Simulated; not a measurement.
# AgO: what a guessed cell relaxes into, part 3 of 3

The task: take a trial cell of AgO to zero force and stress.

DFT PBE, scalar-relativistic, plane waves, PAW.

## Step 6: Final relaxation

The end of the coarse run is made exact in the group found at a tolerance of 0.06 Å and reduced to its primitive cell.

input.yaml

```yaml
crystal:
  lattice:
    - [-1.5458203994, 1.5458203994, 2.9068244647]
    - [1.5458203994, -1.5458203994, 2.9068244647]
    - [1.5458203994, 1.5458203994, -2.9068244647]
  atoms:
    - { symbol: Ag, position: [0.0, 0.0, 0.0] }
    - { symbol: O, position: [0.5, 0.5, 0.0] }
basis:
  ecutwfc: 420
kpoints:
  mp_grid: { grid: [24, 24, 24] }
hamiltonian:
  xc: pbe
scf:
  occupations: { method: gaussian, width: 0.1 }
output:
  forces: true
  stress: true
  eigenvalues: true
relax:
  adjacent_minimum: "off"
  f_tol: 0.01
  max_steps: 80
  cell: { stress_tol: 0.05 }
```

On the command line:

```
$ dft run input.yaml --threads 1 --pin off --max-ram 2560MiB --backend cpu --events-out ev --progress --plain --runs-dir out
```

The program printed:

```text
Warning: RAYON_NUM_THREADS=1 ignored (pool sized by the plan → 1); use --threads N
Engine: dft, x86_64-unknown-linux-gnu
Pseudopotentials: kind: paw
Pseudopotential: Ag, paw, valence charge 19, recommended cutoff 420 eV (normal), Ag.paw
Pseudopotential: O, paw, valence charge 6, recommended cutoff 420 eV (normal), O.paw
Functional definition: PBE
  parameter kappa = 0.804
  parameter beta = 0.06672455060314922
  exchange = pbe_x(kappa = kappa, mu = beta*pi^2/3)
  correlation = pbe_c(beta = beta)
Crystal: 2 atoms, lattice volume = 27.784 Å³
Basis set: ecut = 420 eV, 525 PW (Γ), exchange–correlation on 50×50×50 points (8 copies of the dense FFT grid, shifted against one another)
Bands: 17, of which v1, the nominal top of the filled ones, is band 13 counted from 1 (12 counted from 0)
Symmetry: 16 space group operations
Space group: I4/mmm (ITA 139), of the structure as read, at distance tolerance 3.0e-5 Å
k-points: 1063 of 13824
Non-local potential: Ag, projectors of the file, l = 0: 3, l = 1: 2, l = 2: 2, l = 3: 1
Non-local potential: O, projectors of the file, l = 0: 2, l = 1: 2, l = 2: 1
PAW form: soft (Blöchl's): semilocal exchange-correlation on the pseudo side does not see the compensation charge
PAW one-centre angular grid: Ag, 590 points (default); XC on 64 Gauss nodes
PAW one-centre angular grid: O, 110 points (default); XC on 64 Gauss nodes
Initial density: superposition of atomic densities (neutral atoms: chi_scale 0, normalization atom), corrected by the library's trained network
Initial wavefunctions: pseudopotential atomic-orbital guess
Functional: x = pbe(κ = 0.804, μ = 0.2195149727645171), c = pbe(β = 0.06672455060314922)
SCF iter   1: F=—  HF=-8155.390594 eV  |F-HF|=—  |Δ(HF+E_count)|=         —  Δρ=4.05e-3  dr2=1.94e-3  ethr=1.77e-3  ⟨swp⟩=4.6  Hψ=76601  notcnv=0
preconditioner: auto → LDOS  [metal: Δε(μ)=0.001 eV  Ē_g=13.954 eV  σ=0.100 eV  W_gap=0.01  n_scr=10 (ndim 8)  ℏωp=29.0 eV  f_vac=0.028  D(μ)=1.34/eV (n_scr^D=14)  β→1.0]
SCF iter   2: F=—  HF=-8155.391107 eV  |F-HF|=—  |Δ(HF+E_count)|=   5.14e-4  Δρ=1.55e-3  dr2=4.00e-4  ethr=7.76e-6  ⟨swp⟩=2.1  Hψ=35878  notcnv=0
SCF iter   3: F=—  HF=-8155.390990 eV  |F-HF|=—  |Δ(HF+E_count)|=   1.17e-4  Δρ=4.15e-4  dr2=4.19e-5  ethr=1.60e-6  ⟨swp⟩=2.0  Hψ=29888  notcnv=0
SCF iter   4: F=—  HF=-8155.390973 eV  |F-HF|=—  |Δ(HF+E_count)|=   1.69e-5  Δρ=1.46e-4  dr2=4.79e-6  ethr=1.68e-7  ⟨swp⟩=2.1  Hψ=26420  notcnv=0
SCF iter   5: F=—  HF=-8155.390973 eV  |F-HF|=—  |Δ(HF+E_count)|=   4.67e-7  Δρ=5.31e-5  dr2=8.99e-7  ethr=1.92e-8  ⟨swp⟩=1.0  Hψ=17774  notcnv=0
SCF iter   6: F=-8155.390972 eV  HF=-8155.390972 eV  |F-HF|=9.21e-10  |Δ(HF+E_count)|=   1.43e-7  Δρ=5.67e-6  dr2=5.91e-9  ethr=4.00e-10  ⟨swp⟩=3.8  Hψ=66321  notcnv=0
SCF 1 converged in 6 iterations: F = -8155.390972 eV  dr2 = 5.91e-9
relax step   1: F+E_penalty+E_count = -8155.39097241 eV  Δ(F+E_penalty+E_count) = +0.000e0 eV  max|allowed force component| = 1.578e-30 eV/Å  Δτ_max = 0.0000 Å  P = +0.623 GPa  Ω = 27.784 Å³  (6 SCF iters, dr2 threshold 1.00e-7 eV, accepted)
Crystal: 2 atoms, lattice volume = 27.797 Å³
Initial density: handed on by an earlier stage of this run
Initial wavefunctions: those handed on with the density
iter 1 solved again at ethr=1.44e-6 eV; its pass at ethr=3.10e-3 eV (dr2=3.59e-4 eV) is discarded
SCF iter   1: F=—  HF=-8155.391684 eV  |F-HF|=—  |Δ(HF+E_count)|=         —  Δρ=1.19e-3  dr2=2.81e-4  ethr=1.44e-6  ⟨swp⟩=2.0  Hψ=98369  notcnv=0
preconditioner: auto → LDOS  [metal: Δε(μ)=0.003 eV  Ē_g=13.946 eV  σ=0.100 eV  W_gap=0.02  n_scr=10 (ndim 8)  ℏωp=29.0 eV  f_vac=0.023  D(μ)=1.42/eV (n_scr^D=14)  β→1.0]
SCF iter   2: F=—  HF=-8155.391648 eV  |F-HF|=—  |Δ(HF+E_count)|=   3.66e-5  Δρ=4.58e-4  dr2=6.18e-5  ethr=1.12e-6  ⟨swp⟩=2.6  Hψ=26724  notcnv=0
SCF iter   3: F=—  HF=-8155.391630 eV  |F-HF|=—  |Δ(HF+E_count)|=   1.72e-5  Δρ=3.19e-4  dr2=2.14e-5  ethr=2.47e-7  ⟨swp⟩=2.1  Hψ=27566  notcnv=0
SCF iter   4: F=—  HF=-8155.391625 eV  |F-HF|=—  |Δ(HF+E_count)|=   5.21e-6  Δρ=7.17e-5  dr2=1.45e-6  ethr=8.57e-8  ⟨swp⟩=2.2  Hψ=27226  notcnv=0
SCF iter   5: F=-8155.391625 eV  HF=-8155.391625 eV  |F-HF|=1.22e-8  |Δ(HF+E_count)|=   2.97e-7  Δρ=1.01e-5  dr2=1.02e-8  ethr=8.00e-10  ⟨swp⟩=2.9  Hψ=68694  notcnv=0
SCF 2 converged in 5 iterations: F = -8155.391625 eV  dr2 = 1.02e-8
relax step   2: F+E_penalty+E_count = -8155.39162497 eV  Δ(F+E_penalty+E_count) = -6.526e-4 eV  max|allowed force component| = 1.122e-28 eV/Å  Δτ_max = 0.0000 Å  P = +0.229 GPa  Ω = 27.797 Å³  energy of the carried Pulay correction = +8.080e-6 eV  (5 SCF iters, dr2 threshold 2.00e-7 eV, accepted)
Crystal: 2 atoms, lattice volume = 27.607 Å³
iter 1 solved again at ethr=1.02e-5 eV; its pass at ethr=3.10e-3 eV (dr2=2.54e-3 eV) is discarded
SCF iter   1: F=—  HF=-8155.393883 eV  |F-HF|=—  |Δ(HF+E_count)|=         —  Δρ=3.57e-3  dr2=2.30e-3  ethr=1.02e-5  ⟨swp⟩=2.0  Hψ=102366  notcnv=0
preconditioner: auto → LDOS  [metal: Δε(μ)=0.002 eV  Ē_g=13.931 eV  σ=0.100 eV  W_gap=0.01  n_scr=10 (ndim 8)  ℏωp=29.1 eV  f_vac=0.018  D(μ)=1.46/eV (n_scr^D=14)  β→1.0]
SCF iter   2: F=—  HF=-8155.393568 eV  |F-HF|=—  |Δ(HF+E_count)|=   3.15e-4  Δρ=1.44e-3  dr2=5.73e-4  ethr=9.18e-6  ⟨swp⟩=2.5  Hψ=26278  notcnv=0
SCF iter   3: F=—  HF=-8155.393481 eV  |F-HF|=—  |Δ(HF+E_count)|=   8.69e-5  Δρ=9.71e-4  dr2=2.03e-4  ethr=2.29e-6  ⟨swp⟩=2.3  Hψ=29377  notcnv=0
SCF iter   4: F=—  HF=-8155.393427 eV  |F-HF|=—  |Δ(HF+E_count)|=   5.39e-5  Δρ=2.10e-4  dr2=1.32e-5  ethr=8.13e-7  ⟨swp⟩=2.3  Hψ=28270  notcnv=0
SCF iter   5: F=—  HF=-8155.393428 eV  |F-HF|=—  |Δ(HF+E_count)|=   7.92e-8  Δρ=3.48e-5  dr2=1.23e-7  ethr=8.00e-10  ⟨swp⟩=4.2  Hψ=90808  notcnv=0
SCF iter   6: F=-8155.393428 eV  HF=-8155.393428 eV  |F-HF|=1.40e-9  |Δ(HF+E_count)|=   1.29e-7  Δρ=4.64e-6  dr2=3.27e-9  ethr=4.91e-10  ⟨swp⟩=2.0  Hψ=59840  notcnv=0
SCF 3 converged in 6 iterations: F = -8155.393428 eV  dr2 = 3.27e-9
relax step   3: F+E_penalty+E_count = -8155.39342766 eV  Δ(F+E_penalty+E_count) = -1.803e-3 eV  max|allowed force component| = 9.861e-32 eV/Å  Δτ_max = 0.0000 Å  P = -0.187 GPa  Ω = 27.607 Å³  energy of the carried Pulay correction = +7.812e-4 eV  (6 SCF iters, dr2 threshold 2.00e-7 eV, accepted)
[... from here on, the SCF cycles and remarks between the steps are left out ...]
relax step   4: F+E_penalty+E_count = -8155.39478778 eV  Δ(F+E_penalty+E_count) = -1.360e-3 eV  max|allowed force component| = 1.321e-29 eV/Å  Δτ_max = 0.0000 Å  P = +0.001 GPa  Ω = 27.331 Å³  energy of the carried Pulay correction = +1.794e-3 eV  (5 SCF iters, dr2 threshold 2.00e-7 eV, accepted)
relax step   5: F+E_penalty+E_count = -8155.39500118 eV  Δ(F+E_penalty+E_count) = -2.134e-4 eV  max|allowed force component| = 1.849e-32 eV/Å  Δτ_max = 0.0000 Å  P = +0.011 GPa  Ω = 27.277 Å³  energy of the carried Pulay correction = +1.996e-3 eV  (7 SCF iters, accepted)
relax step   6: F+E_penalty+E_count = -8155.39380115 eV  Δ(F+E_penalty+E_count) = +1.200e-3 eV  max|allowed force component| = 4.622e-32 eV/Å  Δτ_max = 0.0000 Å  P = -0.070 GPa  Ω = 27.277 Å³  stress off target by 2.36e-1 GPa  SCF on the basis re-selected at this cell (its energy is not comparable with the rows above)  (6 SCF iters)
relax step   7: F+E_penalty+E_count = -8155.39526564 eV  Δ(F+E_penalty+E_count) = -1.464e-3 eV  max|allowed force component| = 4.733e-30 eV/Å  Δτ_max = 0.0000 Å  P = +0.072 GPa  Ω = 26.964 Å³  energy of the carried Pulay correction = +1.141e-3 eV  (6 SCF iters, dr2 threshold 1.39e-7 eV, accepted)
relax step   8: F+E_penalty+E_count = -8155.39517109 eV  Δ(F+E_penalty+E_count) = +9.455e-5 eV  max|allowed force component| = 1.943e-29 eV/Å  Δτ_max = 0.0000 Å  P = +0.004 GPa  Ω = 26.994 Å³  energy of the carried Pulay correction = +1.042e-3 eV  (5 SCF iters, dr2 threshold 1.79e-8 eV, accepted)
relax step   9: F+E_penalty+E_count = -8155.39430108 eV  Δ(F+E_penalty+E_count) = +8.700e-4 eV  max|allowed force component| = 1.883e-29 eV/Å  Δτ_max = 0.0000 Å  P = -0.026 GPa  Ω = 26.994 Å³  stress off target by 1.11e-1 GPa  SCF on the basis re-selected at this cell (its energy is not comparable with the rows above)  (6 SCF iters)
relax step  10: F+E_penalty+E_count = -8155.39500960 eV  Δ(F+E_penalty+E_count) = -7.085e-4 eV  max|allowed force component| = 2.367e-30 eV/Å  Δτ_max = 0.0000 Å  P = +0.005 GPa  Ω = 26.827 Å³  energy of the carried Pulay correction = +6.212e-4 eV  (6 SCF iters, dr2 threshold 3.09e-8 eV, accepted)
relax step  11: F+E_penalty+E_count = -8155.39445473 eV  Δ(F+E_penalty+E_count) = +5.549e-4 eV  max|allowed force component| = 1.387e-32 eV/Å  Δτ_max = 0.0000 Å  P = -0.007 GPa  Ω = 26.827 Å³  stress off target by 5.40e-2 GPa  SCF on the basis re-selected at this cell (its energy is not comparable with the rows above)  (9 SCF iters)
relax step  12: F+E_penalty+E_count = -8155.39476969 eV  Δ(F+E_penalty+E_count) = -3.150e-4 eV  max|allowed force component| = 2.225e-29 eV/Å  Δτ_max = 0.0000 Å  P = +0.014 GPa  Ω = 26.750 Å³  energy of the carried Pulay correction = +2.876e-4 eV  (6 SCF iters, dr2 threshold 7.30e-9 eV, accepted)
iter 1 solved again at ethr=1.71e-8 eV; its pass at ethr=3.10e-3 eV (dr2=4.28e-6 eV) is discarded
SCF iter   1: F=—  HF=-8155.394493 eV  |F-HF|=—  |Δ(HF+E_count)|=         —  Δρ=3.84e-5  dr2=5.43e-8  ethr=1.71e-8  ⟨swp⟩=3.0  Hψ=127769  notcnv=0
preconditioner: auto → Kerker (q_TF=auto, 2.698 Å⁻¹)  [metal: Δε(μ)=0.004 eV  Ē_g=13.974 eV  σ=0.100 eV  W_gap=0.02  n_scr=10 (ndim 8)  ℏωp=29.6 eV  f_vac=0.009  D(μ)=1.43/eV (n_scr^D=14)]
SCF iter   2: F=—  HF=-8155.394497 eV  |F-HF|=—  |Δ(HF+E_count)|=   4.41e-6  Δρ=1.95e-5  dr2=1.19e-8  ethr=2.17e-10  ⟨swp⟩=2.0  Hψ=27074  notcnv=0
SCF iter   3: F=—  HF=-8155.394497 eV  |F-HF|=—  |Δ(HF+E_count)|=   4.92e-8  Δρ=2.03e-6  dr2=2.72e-10  ethr=4.77e-11  ⟨swp⟩=2.0  Hψ=27185  notcnv=0
iter 4 did not close the SCF: its close was put off for the readings that it lacked (scf_convergence_deferred on its scf_iter line)
SCF iter   4: F=-8155.394497 eV  HF=-8155.394497 eV  |F-HF|=5.46e-12  |Δ(HF+E_count)|=  6.06e-10  Δρ=1.90e-7  dr2=9.06e-12  ethr=1.09e-12  ⟨swp⟩=2.0  Hψ=26959  notcnv=0
iter 5 did not close the SCF: its close was put off for the readings that it lacked (scf_convergence_deferred on its scf_iter line)
SCF iter   5: F=-8155.394497 eV  HF=-8155.394497 eV  |F-HF|=9.09e-13  |Δ(HF+E_count)|=  9.09e-13  Δρ=4.84e-8  dr2=6.11e-13  ethr=1.00e-12  ⟨swp⟩=1.0  Hψ=18071  notcnv=0
iter 6 did not close the SCF: its close was put off for the readings that it lacked (scf_convergence_deferred on its scf_iter line)
SCF iter   6: F=-8155.394497 eV  HF=-8155.394497 eV  |F-HF|=2.73e-12  |Δ(HF+E_count)|=  1.82e-12  Δρ=1.47e-8  dr2=5.21e-14  ethr=1.00e-12  ⟨swp⟩=1.0  Hψ=18071  notcnv=0
iter 7 did not close the SCF: its close was put off for the readings that it lacked (scf_convergence_deferred on its scf_iter line)
SCF iter   7: F=-8155.394497 eV  HF=-8155.394497 eV  |F-HF|=0.00e0  |Δ(HF+E_count)|=  9.09e-13  Δρ=4.75e-9  dr2=6.20e-15  ethr=1.00e-12  ⟨swp⟩=1.0  Hψ=18071  notcnv=0
SCF iter   8: F=-8155.394497 eV  HF=-8155.394497 eV  |F-HF|=0.00e0  |Δ(HF+E_count)|=  9.09e-13  Δρ=8.60e-10  dr2=1.13e-16  ethr=1.00e-12  ⟨swp⟩=2.0  Hψ=49176  notcnv=0
SCF 13 converged in 8 iterations: F = -8155.394497 eV  dr2 = 1.13e-16
relax step  13: F+E_penalty+E_count = -8155.39449697 eV  Δ(F+E_penalty+E_count) = +2.727e-4 eV  max|allowed force component| = 1.890e-29 eV/Å  Δτ_max = 0.0000 Å  P = +0.010 GPa  Ω = 26.750 Å³  stress off target by 3.03e-2 GPa  SCF on the basis re-selected at this cell (its energy is not comparable with the rows above)  (8 SCF iters)
basis re-selected at this cell: Δ(F+E_penalty+E_count) = +2.727e-4 eV, ΔP = -0.004 GPa vs the last step (what re-selecting the basis moved, of the pressure what is left beyond the Pulay correction that the steps carried, after the strain that the cell walked since its last selection, with what the two solves' SCF thresholds leave and, on support functions, any second-order correction that the steps lacked; it is no measure of the basis error at this ecutwfc). This SCF's stress stands 3.03e-2 GPa from its target on what of the cell is left free (relax.cell.stress_tol is 5.00e-2 GPa) and its largest allowed force component is 1.89e-29 eV/Å (relax.f_tol is 1.00e-2 eV/Å): within both
SCF converged after 8 iterations
Free energy (F): -8155.394497 eV
Harris-Foulkes:  -8155.394497 eV  (|F-HF|=0.00e0)
Internal energy: -8155.387324 eV  (E = F + TS)
E sigma→0 (E₀):  -8155.390910 eV
Entropy (-TS):   -0.007173 eV (-3.587 meV/atom)
Fermi energy:    11.575322 eV
--- Per-component energies (eV) ---
  E_band       = -298.069555
  E_kinetic    = 697.188639
  E_local      = -2766.093746  (includes V_loc(G=0)·N_el)
  E_nonlocal   = 130.266321
  E_hartree    = 1206.321940
  E_xc         = -256.405459
  E_vxc        = -326.039819  (∫ρ·V_xc dr)
  E_paw        = -4059.428376  (= ΣΔE_a)
  E_vpaw       = -446.037461  (= ΣTr[D̂ρ^β])
  E_aug_tail   = 0.002631  (compensation charges beyond the density's cutoff)
  E_ewald      = -3107.239274
  E_smearing   = -0.007173  (= −TS)
  E_closure    = 0.000000  (closes the sum)
  Σ components = -8155.394497   (vs F -8155.394497, Δ=0.00e0)
--- Forces (eV/Å), atoms counted from 1 ---
  atom   1  Ag    -0.00000000    -0.00000000    -0.00000000
  atom   2  O      0.00000000    -0.00000000    -0.00000000
  max |Σ_I F_I| component: 3.54e-29 eV/Å
--- Stress (GPa, compression-positive) ---
        0.029593      -0.000000      -0.000000
       -0.000000       0.029593       0.000000
       -0.000000       0.000000      -0.030300
  P = ⅓ Tr σ = 0.0096 GPa (0.096 kbar)
--- Band table (eV; the first three rows and the last of 1063) ---
  k-point 0: bands = ["-79.2306", "-42.7984", "-42.7984", "-42.5097", "-6.2350", "7.6417", "8.3974", "8.5715", "8.5715", "8.6180", "9.4687", "9.4687", "10.0513", "12.5021", "27.1193", "28.0316", "30.1727"]
  k-point 1: bands = ["-79.2306", "-42.7990", "-42.7989", "-42.5097", "-6.2164", "7.6223", "8.2330", "8.4442", "8.5274", "8.5566", "9.5069", "9.6850", "10.1087", "12.7152", "26.9148", "27.5949", "29.9904"]
  k-point 2: bands = ["-79.2304", "-42.8008", "-42.8003", "-42.5098", "-6.1631", "7.5742", "7.6339", "8.4209", "8.4633", "8.5132", "9.6069", "9.9613", "10.2512", "13.2864", "26.4635", "26.8028", "29.2818"]
  k-point 1062: bands = ["-79.2297", "-42.8023", "-42.8023", "-42.5253", "-5.8833", "7.3091", "7.5266", "8.7450", "9.1119", "9.1119", "9.1798", "9.1798", "9.2456", "16.9826", "18.9842", "26.0828", "27.1203"]
--- Relaxed structure (9 steps of the walk, 9 accepted, 4 SCFs on fresh bases) ---
  F+E_penalty+E_count = -8155.39449697 eV   max|allowed force component| = 1.890e-29 eV/Å   (the final SCF, on the basis selected at the relaxed cell)
  cell:  # Å, volume = 26.7505 Å³
    - [-1.5687615895242004, 1.5687615895242004, 2.717424085527697]
    - [1.5687615895242004, -1.5687615895242004, 2.717424085527697]
    - [1.5687615895242004, 1.5687615895242004, -2.717424085527697]
  atoms:
    - { symbol: Ag, position: [-8.124038712166641e-36, -7.729563587674608e-36, 3.8877186968050395e-37] }
    - { symbol: O, position: [0.5, 0.5, -2.9039529672386956e-35] }
```

Wall time 13 min (1 thread of Intel Xeon at 2.50GHz (Skylake/Cascade Lake), shared host); peak memory 0.75 GiB.

Step by step:

```csv
step,energy from step 1 (eV/cell),largest force component (eV/Å),pressure (GPa),volume (Å³)
1,0.0000,0.0000,0.62,27.78
2,-0.0007,0.0000,0.23,27.80
3,-0.0025,0.0000,-0.19,27.61
4,-0.0038,0.0000,0.00,27.33
5,-0.0040,0.0000,0.01,27.28
6,-0.0028,0.0000,-0.07,27.28
7,-0.0043,0.0000,0.07,26.96
8,-0.0042,0.0000,0.00,26.99
9,-0.0033,0.0000,-0.03,26.99
10,-0.0040,0.0000,0.00,26.83
11,-0.0035,0.0000,-0.01,26.83
12,-0.0038,0.0000,0.01,26.75
13,-0.0035,0.0000,0.01,26.75
```

Step 1 is the start. Steps 6, 9, 11, 13 each repeat the geometry before them on a plane-wave basis chosen anew, so the energy can jump there without any move.

Lengths and angles in the start's conventional setting:

|  | before | after | change |
| --- | --- | --- | --- |
| a (Å) | 3.092 | 3.138 | +1.5 % |
| b (Å) | 3.092 | 3.138 | +1.5 % |
| c (Å) | 5.814 | 5.435 | -6.5 % |
| volume (Å³/atom) | 13.89 | 13.38 | -3.7 % |
| shortest distance (Å) | 2.186 | 2.219 | +1.5 % |
| space group (0.01 Å) | I4/mmm | I4/mmm | same |

The run keeps the 16 symmetry operations of the start, so it could not have lowered the symmetry.

## Step 7: Summary of results

What follows sums up all 3 parts. Changes of volume or cell count from the first structure of part 1.

| quantity | value |
| --- | --- |
| symmetry at the end (tolerance 0.05 Å) | space group I4/mmm (No. 139) |
| conventional cell | a = 3.138 Å, b = 3.138 Å, c = 5.435 Å, α = 90.00°, β = 90.00°, γ = 90.00° |
| volume | 13.38 Å³/atom |
| energy over the elements (uncorrected; H, N, O, F and Cl as molecules) | +0.06 eV/atom |
| gap on the mesh | none (metal) |

**Reading.** The symmetry goes from space group Cm (No. 8) to space group I4/mmm (No. 139), and the volume per atom shrinks by 4.1 % from the first guess. The formation energy is positive, so the separate elements lie lower. No finished test with a distortion of lower symmetry is shown, so the end may be a saddle point. A spin-polarised run here lost its starting moments, which speaks against magnetism, though one start doesn't rule it out. Other magnetic orders were not searched.
